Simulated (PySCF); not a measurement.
# C2ErN2 (Er(NC)2+): the cost of one run

Program: PySCF 2.14.0. Level of theory: PBE0, Er lcecp-1-SVP with ECP57, N def2-SVP, C def2-SVP; scalar-relativistic core potentials, no spin–orbit coupling. These are calculated values, not measurements.

1 further run of the same task is left out (for a known fault of the program).

## (1) The starting structure

5 atoms, charge 1, spin multiplicity 1.

Bond lengths: Er1–N2 2.309 Å, Er1–N4 2.309 Å, N2–C3 1.180 Å, N4–C5 1.180 Å. Angles: N2–Er1–N4 131.8°, Er1–N2–C3 180.0°, Er1–N4–C5 180.0°.

Geometry (Å):

```xyz
5
C2ErN2
Er    0.0000    0.0000    0.0000
N     2.1073    0.0000    0.9431
C     3.1844    0.0000    1.4251
N    -2.1073    0.0000    0.9431
C    -3.1844    0.0000    1.4251
```

Formal oxidation states: Er +3. Each metal's 11 4f electrons lie in its core potential, so multiplicities, spins and levels count the valence alone.

## (2) SCF at the start, singlet

run.py (the lines that set the calculation)

```python
mol = gto.M(atom='''
Er     0.00000     0.00000     0.00000
N      2.10730     0.00000     0.94310
C      3.18440     0.00000     1.42510
N     -2.10730     0.00000     0.94310
C     -3.18440     0.00000     1.42510''',
    basis={'Er': 'lcecp-1-SVP', 'N': 'def2-SVP', 'C': 'def2-SVP'},
    ecp={'Er': 'lcecp-1-SVP'},
    charge=1, spin=0)
mf = dft.RKS(mol, xc='PBE0')
mf.grids.atom_grid = (50, 194)  # f atoms: unpruned, at least (60, 302)
mf = mf.density_fit()  # fitting sets: Er AutoAux, N def2-universal-JKFIT, C def2-universal-JKFIT
mf.conv_tol = 1e-08; mf.max_cycle = 55
mf.kernel(dm0)  # dm0: free metal ions and neutral atoms
```

Run with:

```
$ OMP_NUM_THREADS=2 python run.py
```

Q: Estimate wall time and peak memory on 2 threads of Arm Neoverse V1, shared host.

About 2.7 s, with a peak of 0.46 GiB.
